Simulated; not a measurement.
**Mo5Ru: a trial structure relaxed**

Aim: relax a trial structure of Mo5Ru and see where it ends.

Computed with an electronic-structure code (DFT PBE, scalar-relativistic, plane waves, PAW, unless a step's input says otherwise).

## Step 1: The system as given

The structure is trigonal, space group P-3m1 (No. 164). The conventional cell has a = 2.899 Å, b = 2.899 Å, c = 14.200 Å, α = 90.00°, β = 90.00°, γ = 120.00°. Mo (site symmetry 3m) is surrounded by 9 Mo at 2.90 Å and 3 Ru at 2.90 Å. Around Mo (site symmetry 3m) lie 12 Mo at 2.90 Å. Mo (site symmetry -3m) is surrounded by 12 Mo at 2.90 Å. Ru (site symmetry -3m) is surrounded by 6 Ru at 2.90 Å and 6 Mo at 2.90 Å.

Structure file:

```xyz
6
Lattice="2.8986 0.0000 0.0000 -1.4493 2.5102 0.0000 0.0000 0.0000 14.2001" Properties=species:S:1:pos:R:3 pbc="T T T"
Mo    0.0000    1.6735   11.8334
Mo    1.4493    0.8367    9.4667
Mo    0.0000    0.0000    7.1000
Mo    0.0000    1.6735    4.7334
Mo    1.4493    0.8367    2.3667
Ru    0.0000    0.0000    0.0000
```


## Step 2: The guess as it stands, on a coarse mesh

File input.yaml:

```yaml
crystal:
  lattice:
    - [2.89857548, 0.0, 0.0]
    - [-1.44928774, 2.51024, 0.0]
    - [0.0, 0.0, 14.20006181]
  atoms:
    - { symbol: Mo, position: [0.33333333, 0.66666667, 0.83333333] }
    - { symbol: Mo, position: [0.66666667, 0.33333333, 0.66666667] }
    - { symbol: Mo, position: [0.0, 0.0, 0.5] }
    - { symbol: Mo, position: [0.33333333, 0.66666667, 0.33333333] }
    - { symbol: Mo, position: [0.66666667, 0.33333333, 0.16666667] }
    - { symbol: Ru, position: [0.0, 0.0, 0.0] }
basis:
  ecutwfc: 420
kpoints:
  mp_grid: { grid: [6, 6, 2] }
hamiltonian:
  xc: pbe
scf:
  occupations: { method: gaussian, width: 0.1 }
  lower_state_search: "off"
output:
  forces: true
  stress: true
  eigenvalues: true
```

Launch:

```
dft run input.yaml --threads 1 --pin off --max-ram 2560MiB --backend cpu --events-out ev --progress --plain --runs-dir out
```

The program printed, cut to the lines that bear on the results:

```text
Warning: RAYON_NUM_THREADS=1 ignored (pool sized by the plan → 1); use --threads N
[...]
Pseudopotentials: kind: paw
Pseudopotential: Mo, paw, valence charge 14, recommended cutoff 420 eV (normal), Mo.paw
Pseudopotential: Ru, paw, valence charge 16, recommended cutoff 420 eV (normal), Ru.paw
Functional definition: PBE
[...]
Crystal: 6 atoms, lattice volume = 103.321 Å³
Basis set: ecut = 420 eV, 2027 PW (Γ), exchange–correlation on 40×40×192 points (8 copies of the dense FFT grid, shifted against one another)
Bands: 52, of which v1, the nominal top of the filled ones, is band 43 counted from 1 (42 counted from 0)
Symmetry: 12 space group operations
Space group: P-3m1 (ITA 164), of the structure as read, at distance tolerance 4.7e-5 Å
[...]
SCF converged after 8 iterations
Free energy (F): -30656.028254 eV
[...]
E sigma→0 (E₀):  -30656.004841 eV
Entropy (-TS):   -0.046828 eV (-7.805 meV/atom)
Fermi energy:    18.343006 eV
[...]
--- Forces (eV/Å), atoms counted from 1 ---
  atom   1  Mo     0.00000000     0.00000000     0.89392836
  atom   2  Mo     0.00000000    -0.00000000    -0.34563049
  atom   3  Mo     0.00000000    -0.00000000     0.00000000
  atom   4  Mo    -0.00000000     0.00000000     0.34563049
  atom   5  Mo     0.00000000    -0.00000000    -0.89392836
  atom   6  Ru    -0.00000000     0.00000000     0.00000000
[...]
--- Stress (GPa, compression-positive) ---
      -20.040254       0.000000      -0.000000
        0.000000     -20.040254      -0.000000
       -0.000000      -0.000000     -18.075383
  P = ⅓ Tr σ = -19.3853 GPa (-193.853 kbar)
--- Band table (eV; the first three rows and the last of 14) ---
[...]
```

It took 6.4 s on 1 thread of AMD EPYC (Zen 3), shared host; peak memory 0.4 GiB.

From the probe: pressure -19.4 GPa, largest force 0.89 eV/Å, gap on this mesh none (metal). A cheap, loose relaxation comes first.

## Step 3: Coarse relaxation

input.yaml: that of step 2 with these lines changed.

```diff
@@ -25 +25,6 @@
   eigenvalues: true
+relax:
+  adjacent_minimum: "off"
+  f_tol: 0.04
+  max_steps: 70
+  cell: { stress_tol: 0.4 }
```

Launch:

```
dft run input.yaml --threads 1 --pin off --max-ram 2560MiB --backend cpu --events-out ev --progress --plain --runs-dir out
```

The program printed:

```text
Warning: RAYON_NUM_THREADS=1 ignored (pool sized by the plan → 1); use --threads N
Engine: dft, x86_64-unknown-linux-gnu
[... 4 set-up lines as earlier in the session ...]
  parameter kappa = 0.804
  parameter beta = 0.06672455060314922
  exchange = pbe_x(kappa = kappa, mu = beta*pi^2/3)
  correlation = pbe_c(beta = beta)
Crystal: 6 atoms, lattice volume = 103.321 Å³
Basis set: ecut = 420 eV, 2027 PW (Γ), exchange–correlation on 40×40×192 points (8 copies of the dense FFT grid, shifted against one another)
Bands: 52, of which v1, the nominal top of the filled ones, is band 43 counted from 1 (42 counted from 0)
[... 2 set-up lines as earlier in the session ...]
k-points: 14 of 72
Non-local potential: Mo, projectors of the file, l = 0: 3, l = 1: 2, l = 2: 2, l = 3: 1
Non-local potential: Ru, projectors of the file, l = 0: 3, l = 1: 2, l = 2: 2, l = 3: 1
PAW form: soft (Blöchl's): semilocal exchange-correlation on the pseudo side does not see the compensation charge
PAW one-centre angular grid: Mo, 590 points (default); XC on 64 Gauss nodes
PAW one-centre angular grid: Ru, 590 points (default); XC on 64 Gauss nodes
Initial density: superposition of atomic densities (neutral atoms: chi_scale 0, normalization atom), corrected by the library's trained network
Initial wavefunctions: pseudopotential atomic-orbital guess
Functional: x = pbe(κ = 0.804, μ = 0.2195149727645171), c = pbe(β = 0.06672455060314922)
SCF iter   1: F=—  HF=-30656.100604 eV  |F-HF|=—  |Δ(HF+E_count)|=         —  Δρ=1.86e-2  dr2=4.84e0  ethr=1.77e-3  ⟨swp⟩=4.4  Hψ=2240  notcnv=0
preconditioner: auto → Kerker (q_TF=auto, 2.646 Å⁻¹)  [metal: Δε(μ)=0.022 eV  Ē_g=3.572 eV  σ=0.100 eV  W_gap=0.12  n_scr=28 (ndim 8)  ℏωp=22.5 eV  f_vac=0.000  D(μ)=7.84/eV (n_scr^D=94)]
SCF iter   2: F=—  HF=-30656.044754 eV  |F-HF|=—  |Δ(HF+E_count)|=   5.59e-2  Δρ=8.11e-3  dr2=1.20e0  ethr=1.77e-3  ⟨swp⟩=1.0  Hψ=840  notcnv=0
SCF iter   3: F=—  HF=-30656.028892 eV  |F-HF|=—  |Δ(HF+E_count)|=   1.59e-2  Δρ=2.88e-3  dr2=1.37e-2  ethr=1.39e-3  ⟨swp⟩=1.0  Hψ=700  notcnv=0
SCF iter   4: F=—  HF=-30656.028789 eV  |F-HF|=—  |Δ(HF+E_count)|=   1.03e-4  Δρ=2.24e-3  dr2=3.32e-2  ethr=1.59e-5  ⟨swp⟩=1.9  Hψ=759  notcnv=0  defer=1
SCF iter   5: F=—  HF=-30656.028214 eV  |F-HF|=—  |Δ(HF+E_count)|=   5.75e-4  Δρ=5.42e-4  dr2=2.42e-3  ethr=1.59e-5  ⟨swp⟩=1.0  Hψ=718  notcnv=0  defer=1
SCF iter   6: F=—  HF=-30656.028169 eV  |F-HF|=—  |Δ(HF+E_count)|=   4.51e-5  Δρ=1.04e-4  dr2=4.80e-5  ethr=2.81e-6  ⟨swp⟩=1.0  Hψ=718  notcnv=0  defer=1
SCF iter   7: F=—  HF=-30656.028255 eV  |F-HF|=—  |Δ(HF+E_count)|=   8.57e-5  Δρ=1.42e-5  dr2=1.24e-6  ethr=5.58e-8  ⟨swp⟩=1.0  Hψ=711  notcnv=0  defer=1
SCF iter   8: F=-30656.028254 eV  HF=-30656.028255 eV  |F-HF|=4.52e-8  |Δ(HF+E_count)|=   2.31e-9  Δρ=2.64e-6  dr2=4.77e-8  ethr=1.16e-10  ⟨swp⟩=7.2  Hψ=2501  notcnv=0
SCF 1 converged in 8 iterations: F = -30656.028254 eV  dr2 = 4.77e-8
relax step   1: F+E_penalty+E_count = -30656.02825447 eV  Δ(F+E_penalty+E_count) = +0.000e0 eV  max|allowed force component| = 8.939e-1 eV/Å  Δτ_max = 0.0000 Å  P = -19.385 GPa  Ω = 103.321 Å³  (8 SCF iters, dr2 threshold 1.00e-7 eV, accepted)
Crystal: 6 atoms, lattice volume = 89.434 Å³
Basis set: ecut = 420 eV, 1719 PW (Γ), exchange–correlation on 40×40×192 points (8 copies of the dense FFT grid, shifted against one another)
Initial density: handed on by an earlier stage of this run
Initial wavefunctions: those handed on with the density
SCF iter   1: F=—  HF=-30656.701393 eV  |F-HF|=—  |Δ(HF+E_count)|=         —  Δρ=2.57e-2  dr2=8.18e0  ethr=3.10e-3  ⟨swp⟩=10.7  Hψ=3267  notcnv=0
preconditioner: auto → Kerker (q_TF=auto, 2.711 Å⁻¹)  [metal: Δε(μ)=0.035 eV  Ē_g=4.304 eV  σ=0.100 eV  W_gap=0.19  n_scr=28 (ndim 8)  ℏωp=24.2 eV  f_vac=0.000  D(μ)=5.49/eV (n_scr^D=68)]
SCF iter   2: F=—  HF=-30656.595682 eV  |F-HF|=—  |Δ(HF+E_count)|=   1.06e-1  Δρ=1.12e-2  dr2=1.84e0  ethr=3.10e-3  ⟨swp⟩=1.0  Hψ=840  notcnv=0  defer=2
SCF iter   3: F=—  HF=-30656.575870 eV  |F-HF|=—  |Δ(HF+E_count)|=   1.98e-2  Δρ=5.27e-3  dr2=1.27e-1  ethr=2.14e-3  ⟨swp⟩=1.0  Hψ=695  notcnv=0  defer=2
SCF iter   4: F=—  HF=-30656.574663 eV  |F-HF|=—  |Δ(HF+E_count)|=   1.21e-3  Δρ=3.23e-3  dr2=8.57e-2  ethr=1.48e-4  ⟨swp⟩=1.1  Hψ=696  notcnv=0  defer=4
SCF iter   5: F=—  HF=-30656.573721 eV  |F-HF|=—  |Δ(HF+E_count)|=   9.42e-4  Δρ=1.43e-3  dr2=2.39e-2  ethr=9.96e-5  ⟨swp⟩=1.0  Hψ=730  notcnv=0  defer=6
SCF iter   6: F=—  HF=-30656.573452 eV  |F-HF|=—  |Δ(HF+E_count)|=   2.69e-4  Δρ=4.99e-4  dr2=2.77e-3  ethr=2.78e-5  ⟨swp⟩=1.0  Hψ=695  notcnv=0  defer=6
SCF iter   7: F=—  HF=-30656.573418 eV  |F-HF|=—  |Δ(HF+E_count)|=   3.38e-5  Δρ=7.43e-5  dr2=7.22e-5  ethr=3.22e-6  ⟨swp⟩=1.0  Hψ=695  notcnv=0  defer=6
SCF iter   8: F=—  HF=-30656.573441 eV  |F-HF|=—  |Δ(HF+E_count)|=   2.26e-5  Δρ=9.99e-6  dr2=7.33e-7  ethr=8.40e-8  ⟨swp⟩=1.4  Hψ=784  notcnv=0  defer=23
SCF iter   9: F=-30656.573440 eV  HF=-30656.573441 eV  |F-HF|=2.26e-7  |Δ(HF+E_count)|=   1.70e-8  Δρ=5.27e-6  dr2=2.30e-7  ethr=6.98e-10  ⟨swp⟩=12.3  Hψ=2704  notcnv=0
SCF 2 converged in 9 iterations: F = -30656.573440 eV  dr2 = 2.30e-7
relax step   2: F+E_penalty+E_count = -30656.57344030 eV  Δ(F+E_penalty+E_count) = -5.452e-1 eV  max|allowed force component| = 2.267e-1 eV/Å  Δτ_max = 0.0790 Å  P = +13.537 GPa  Ω = 89.434 Å³  energy of the carried Pulay correction = +3.634e-3 eV  (9 SCF iters, dr2 threshold 6.00e-7 eV, accepted)
Crystal: 6 atoms, lattice volume = 94.610 Å³
Basis set: ecut = 420 eV, 1859 PW (Γ), exchange–correlation on 40×40×192 points (8 copies of the dense FFT grid, shifted against one another)
SCF iter   1: F=—  HF=-30656.824724 eV  |F-HF|=—  |Δ(HF+E_count)|=         —  Δρ=2.10e-2  dr2=6.38e0  ethr=3.10e-3  ⟨swp⟩=9.1  Hψ=2351  notcnv=0
preconditioner: auto → Kerker (q_TF=auto, 2.685 Å⁻¹)  [metal: Δε(μ)=0.043 eV  Ē_g=4.025 eV  σ=0.100 eV  W_gap=0.23  n_scr=28 (ndim 8)  ℏωp=23.5 eV  f_vac=0.000  D(μ)=8.23/eV (n_scr^D=94)]
SCF iter   2: F=—  HF=-30656.773177 eV  |F-HF|=—  |Δ(HF+E_count)|=   5.15e-2  Δρ=7.88e-3  dr2=1.26e0  ethr=3.10e-3  ⟨swp⟩=1.0  Hψ=840  notcnv=0
SCF iter   3: F=—  HF=-30656.760775 eV  |F-HF|=—  |Δ(HF+E_count)|=   1.24e-2  Δρ=1.77e-3  dr2=1.65e-2  ethr=1.46e-3  ⟨swp⟩=1.0  Hψ=699  notcnv=0  defer=1
SCF iter   4: F=—  HF=-30656.760267 eV  |F-HF|=—  |Δ(HF+E_count)|=   5.08e-4  Δρ=4.61e-4  dr2=2.00e-3  ethr=1.92e-5  ⟨swp⟩=1.1  Hψ=701  notcnv=0  defer=1
SCF iter   5: F=—  HF=-30656.760232 eV  |F-HF|=—  |Δ(HF+E_count)|=   3.51e-5  Δρ=1.77e-4  dr2=1.39e-4  ethr=2.32e-6  ⟨swp⟩=1.9  Hψ=893  notcnv=0  defer=1
SCF iter   6: F=—  HF=-30656.760257 eV  |F-HF|=—  |Δ(HF+E_count)|=   2.55e-5  Δρ=3.25e-5  dr2=2.56e-6  ethr=1.61e-7  ⟨swp⟩=1.1  Hψ=747  notcnv=0  defer=2
SCF iter   7: F=-30656.760257 eV  HF=-30656.760257 eV  |F-HF|=4.94e-8  |Δ(HF+E_count)|=   5.49e-8  Δρ=6.29e-6  dr2=6.90e-8  ethr=6.98e-10  ⟨swp⟩=11.2  Hψ=3138  notcnv=0
SCF 3 converged in 7 iterations: F = -30656.760257 eV  dr2 = 6.90e-8
relax step   3: F+E_penalty+E_count = -30656.76025690 eV  Δ(F+E_penalty+E_count) = -1.868e-1 eV  max|allowed force component| = 1.823e-1 eV/Å  Δτ_max = 0.0159 Å  P = -1.866 GPa  Ω = 94.610 Å³  energy of the carried Pulay correction = +2.220e-3 eV  (7 SCF iters, dr2 threshold 6.00e-7 eV, accepted)
[... 10 lines left out ...]
relax step   4: F+E_penalty+E_count = -30656.78522887 eV  Δ(F+E_penalty+E_count) = -2.497e-2 eV  max|allowed force component| = 1.846e-1 eV/Å  Δτ_max = 0.0170 Å  P = -0.487 GPa  Ω = 94.124 Å³  energy of the carried Pulay correction = +2.350e-3 eV  (6 SCF iters, dr2 threshold 6.00e-7 eV, accepted)
[... 13 lines left out ...]
relax step   5: F+E_penalty+E_count = -30656.48823408 eV  Δ(F+E_penalty+E_count) = +2.970e-1 eV  max|allowed force component| = 1.145e0 eV/Å  Δτ_max = 0.1400 Å  P = +10.437 GPa  Ω = 91.737 Å³  energy of the carried Pulay correction = +2.996e-3 eV  (8 SCF iters, dr2 threshold 6.00e-7 eV, rejected (line search))
[... 15 lines left out ...]
relax step   6: F+E_penalty+E_count = -30656.82140802 eV  Δ(F+E_penalty+E_count) = -3.618e-2 eV  max|allowed force component| = 2.368e-1 eV/Å  Δτ_max = 0.0469 Å  P = -3.879 GPa  Ω = 95.633 Å³  energy of the carried Pulay correction = +1.949e-3 eV  (10 SCF iters, accepted)
[... 11 lines left out ...]
relax step   7: F+E_penalty+E_count = -30656.84618585 eV  Δ(F+E_penalty+E_count) = -2.478e-2 eV  max|allowed force component| = 7.841e-3 eV/Å  Δτ_max = 0.0233 Å  P = +0.165 GPa  Ω = 94.202 Å³  energy of the carried Pulay correction = +2.329e-3 eV  (6 SCF iters, dr2 threshold 6.00e-7 eV, accepted)
Initial wavefunctions: pseudopotential atomic-orbital guess (no wavefunctions were taken with the density)
iter 1 solved again at ethr=6.58e-8 eV; its pass at ethr=3.10e-3 eV (dr2=5.66e-5 eV) is discarded
SCF iter   1: F=—  HF=-30656.843534 eV  |F-HF|=—  |Δ(HF+E_count)|=         —  Δρ=2.37e-4  dr2=7.44e-6  ethr=6.58e-8  ⟨swp⟩=3.0  Hψ=4321  notcnv=0
preconditioner: auto → Kerker (q_TF=auto, 2.687 Å⁻¹)  [metal: Δε(μ)=0.071 eV  Ē_g=4.073 eV  σ=0.100 eV  W_gap=0.38  n_scr=30 (ndim 8)  ℏωp=23.6 eV  f_vac=0.000  D(μ)=6.29/eV (n_scr^D=80)]
SCF iter   2: F=—  HF=-30656.843546 eV  |F-HF|=—  |Δ(HF+E_count)|=   1.21e-5  Δρ=1.24e-4  dr2=1.94e-6  ethr=8.65e-9  ⟨swp⟩=1.0  Hψ=728  notcnv=0
SCF iter   3: F=—  HF=-30656.843548 eV  |F-HF|=—  |Δ(HF+E_count)|=   1.36e-6  Δρ=7.23e-6  dr2=1.46e-8  ethr=2.25e-9  ⟨swp⟩=2.0  Hψ=1287  notcnv=0
iter 4 did not close the SCF: its close was put off for the readings that it lacked (scf_convergence_deferred on its scf_iter line)
SCF iter   4: F=-30656.843548 eV  HF=-30656.843548 eV  |F-HF|=2.80e-10  |Δ(HF+E_count)|=   7.72e-9  Δρ=1.14e-6  dr2=8.58e-10  ethr=1.70e-11  ⟨swp⟩=2.0  Hψ=1316  notcnv=0
iter 5 did not close the SCF: its close was put off for the readings that it lacked (scf_convergence_deferred on its scf_iter line)
SCF iter   5: F=-30656.843548 eV  HF=-30656.843548 eV  |F-HF|=2.91e-11  |Δ(HF+E_count)|=  1.02e-10  Δρ=2.84e-7  dr2=6.44e-11  ethr=1.00e-12  ⟨swp⟩=2.4  Hψ=1242  notcnv=0
SCF iter   6: F=-30656.843548 eV  HF=-30656.843548 eV  |F-HF|=0.00e0  |Δ(HF+E_count)|=  3.64e-12  Δρ=5.05e-8  dr2=2.86e-12  ethr=1.00e-12  ⟨swp⟩=1.9  Hψ=1524  notcnv=0
SCF 8 converged in 6 iterations: F = -30656.843548 eV  dr2 = 2.86e-12
relax step   8: F+E_penalty+E_count = -30656.84354754 eV  Δ(F+E_penalty+E_count) = +2.638e-3 eV  max|allowed force component| = 7.952e-3 eV/Å  Δτ_max = 0.0000 Å  P = +0.174 GPa  Ω = 94.202 Å³  stress off target by 3.22e-1 GPa  SCF on the basis re-selected at this cell (its energy is not comparable with the rows above)  (6 SCF iters)
basis re-selected at this cell: Δ(F+E_penalty+E_count) = +2.638e-3 eV, ΔP = +0.009 GPa vs the last step (what re-selecting the basis moved, of the pressure what is left beyond the Pulay correction that the steps carried, after the strain that the cell walked since its last selection, with what the two solves' SCF thresholds leave and, on support functions, any second-order correction that the steps lacked; it is no measure of the basis error at this ecutwfc). This SCF's stress stands 3.22e-1 GPa from its target on what of the cell is left free (relax.cell.stress_tol is 4.00e-1 GPa) and its largest allowed force component is 7.95e-3 eV/Å (relax.f_tol is 4.00e-2 eV/Å): within both
SCF converged after 6 iterations
Free energy (F): -30656.843548 eV
Harris-Foulkes:  -30656.843548 eV  (|F-HF|=0.00e0)
Internal energy: -30656.812053 eV  (E = F + TS)
E sigma→0 (E₀):  -30656.827801 eV
Entropy (-TS):   -0.031494 eV (-5.249 meV/atom)
Fermi energy:    20.610026 eV
--- Per-component energies (eV) ---
  E_band       = -382.376334
  E_kinetic    = 2717.775286
  E_local      = -5764.265274  (includes V_loc(G=0)·N_el)
  E_nonlocal   = 1058.343212
  E_hartree    = 1965.197494
  E_xc         = -1106.844127
  E_vxc        = -1382.728221  (∫ρ·V_xc dr)
  E_paw        = -19467.358370  (= ΣΔE_a)
  E_vpaw       = -941.896330  (= ΣTr[D̂ρ^β])
  E_aug_tail   = 0.000032  (compensation charges beyond the density's cutoff)
  E_ewald      = -10059.660307
  E_smearing   = -0.031494  (= −TS)
  E_closure    = 0.000000  (closes the sum)
  Σ components = -30656.843548   (vs F -30656.843548, Δ=0.00e0)
--- Forces (eV/Å), atoms counted from 1 ---
  atom   1  Mo     0.00000000    -0.00000000    -0.00795244
  atom   2  Mo    -0.00000000    -0.00000000     0.00064173
  atom   3  Mo    -0.00000000    -0.00000000     0.00000000
  atom   4  Mo     0.00000000     0.00000000    -0.00064173
  atom   5  Mo     0.00000000     0.00000000     0.00795244
  atom   6  Ru     0.00000000    -0.00000000     0.00000000
  max |Σ_I F_I| component: 2.31e-18 eV/Å
--- Stress (GPa, compression-positive) ---
        0.321778       0.000000      -0.000000
        0.000000       0.321778       0.000000
       -0.000000      -0.000000      -0.120692
  P = ⅓ Tr σ = 0.1743 GPa (1.743 kbar)
--- Band table (eV; the first three rows and the last of 14) ---
  k-point 0: bands = ["-52.1925", "-40.3641", "-40.3631", "-40.2825", "-40.2347", "-40.1772", "-22.1392", "-21.8829", "-21.8829", "-14.7823", "-14.6488", "-14.3901", "-14.1421", "-13.8862", "-13.7395", "-13.7395", "-13.7391", "-13.7391", "-13.6534", "-13.6534", "-13.6208", "-13.6208", "-13.5806", "-13.5806", "13.5052", "14.4426", "14.6166", "15.3340", "15.7707", "15.8487", "18.3766", "18.3766", "18.4752", "18.5296", "18.8637", "19.2730", "19.3165", "19.3165", "19.6127", "19.8690", "19.8690", "19.8945", "19.8945", "20.1181", "20.1181", "20.1313", "20.1313", "21.0652", "21.0652", "21.3963", "22.4845", "22.4845"]
  k-point 1: bands = ["-52.1925", "-40.3653", "-40.3619", "-40.2826", "-40.2345", "-40.1772", "-22.1392", "-21.8829", "-21.8829", "-14.7904", "-14.6277", "-14.4135", "-14.1280", "-13.8899", "-13.7399", "-13.7399", "-13.7386", "-13.7386", "-13.6534", "-13.6534", "-13.6207", "-13.6207", "-13.5806", "-13.5806", "13.6274", "13.9877", "15.1382", "15.3461", "15.5725", "15.8680", "18.3767", "18.3767", "18.4585", "18.6761", "18.7441", "18.7732", "19.3203", "19.3203", "19.7959", "19.7959", "20.0205", "20.0205", "20.0752", "20.0752", "20.1115", "20.1115", "20.5205", "20.9321", "21.0764", "21.0764", "22.4588", "22.4588"]
  k-point 2: bands = ["-52.1715", "-40.3117", "-40.3113", "-40.2291", "-40.1875", "-40.1348", "-22.1148", "-22.0412", "-21.9202", "-14.6894", "-14.5811", "-14.3718", "-14.1764", "-14.0679", "-14.0399", "-13.9663", "-13.9423", "-13.8761", "-13.8522", "-13.8175", "-13.8153", "-13.7344", "-13.6916", "-13.6436", "14.4515", "15.2907", "15.4511", "16.0991", "16.6105", "16.7949", "17.6921", "17.8647", "18.2636", "18.3807", "18.6678", "18.8632", "19.0544", "19.0620", "19.3404", "19.4251", "19.5569", "19.6213", "19.8112", "20.0863", "20.7248", "20.8192", "20.8236", "20.8776", "20.9912", "21.2803", "21.5549", "22.0679"]
  k-point 13: bands = ["-52.0975", "-40.1251", "-40.1251", "-40.0197", "-40.0197", "-40.0015", "-22.3170", "-22.3170", "-22.0293", "-14.6531", "-14.6487", "-14.6487", "-14.6288", "-14.5899", "-14.5899", "-14.5327", "-14.4752", "-14.4752", "-14.4696", "-14.1742", "-14.1742", "-14.0408", "-14.0408", "-14.0121", "16.5895", "16.5895", "16.8199", "17.1908", "17.1908", "17.3640", "17.5640", "17.5640", "17.8893", "18.1824", "18.1824", "18.2426", "18.9815", "18.9815", "19.2015", "19.3013", "19.3013", "19.3506", "20.8925", "20.8925", "21.1706", "21.1888", "21.2808", "21.2808", "22.5222", "23.4502", "23.4502", "23.6252"]
--- Relaxed structure (7 steps of the walk, 6 accepted, 1 SCFs on fresh bases) ---
  F+E_penalty+E_count = -30656.84354754 eV   max|allowed force component| = 7.952e-3 eV/Å   (the final SCF, on the basis selected at the relaxed cell)
  cell:  # Å, volume = 94.2023 Å³
    - [2.7575804527131185, -2.458662040996113e-33, 5.075947439475846e-33]
    - [-1.3787902263565592, 2.3881347250289537, -3.835194793023567e-18]
    - [-6.216740592828053e-33, -2.1695137958626496e-17, 14.304556263443212]
  atoms:
    - { symbol: Mo, position: [0.33333333333333326, 0.6666666666666665, 0.8434962993999842] }
    - { symbol: Mo, position: [0.6666666666666666, 0.33333333333333326, 0.6708905833802312] }
    - { symbol: Mo, position: [-3.851859888774472e-34, 7.703719777548943e-34, 0.49999999999999994] }
    - { symbol: Mo, position: [0.33333333333333326, 0.6666666666666665, 0.32910941661976867] }
    - { symbol: Mo, position: [0.6666666666666666, 0.33333333333333326, 0.1565037006000157] }
    - { symbol: Ru, position: [-3.833427124145613e-34, 1.5983945959086685e-34, 2.863197499575279e-19] }
```

Wall time 65 s (1 thread of AMD EPYC (Zen 3), shared host); peak memory 0.43 GiB.

Relaxation path:

| step | energy from step 1 (eV/cell) | largest force component (eV/Å) | pressure (GPa) | volume (Å³) |
| --- | --- | --- | --- | --- |
| 1 | 0.0000 | 0.8939 | -19.39 | 103.32 |
| 2 | -0.5452 | 0.2267 | 13.54 | 89.43 |
| 3 | -0.7320 | 0.1823 | -1.87 | 94.61 |
| 4 | -0.7570 | 0.1846 | -0.49 | 94.12 |
| 5 | -0.4600 | 1.1453 | 10.44 | 91.74 |
| 6 | -0.7932 | 0.2368 | -3.88 | 95.63 |
| 7 | -0.8179 | 0.0078 | 0.17 | 94.20 |
| 8 | -0.8153 | 0.0080 | 0.17 | 94.20 |

Step 1 is the start. Step 8 repeats the geometry before it on a plane-wave basis chosen anew for that cell, so its energy need not be comparable with the rows above. Step 5 was tried and not accepted.

|  | before | after | change |
| --- | --- | --- | --- |
| a (Å) | 2.899 | 2.758 | -4.9 % |
| b (Å) | 2.899 | 2.758 | -4.9 % |
| c (Å) | 14.200 | 14.305 | +0.7 % |
| volume (Å³/atom) | 17.22 | 15.70 | -8.8 % |
| shortest distance (Å) | 2.899 | 2.747 | -5.2 % |
| space group (0.01 Å) | P-3m1 | P-3m1 | same |

The run keeps the 12 symmetry operations of the start, so it could not have lowered the symmetry.

(Part 1 of 3 ends here.)
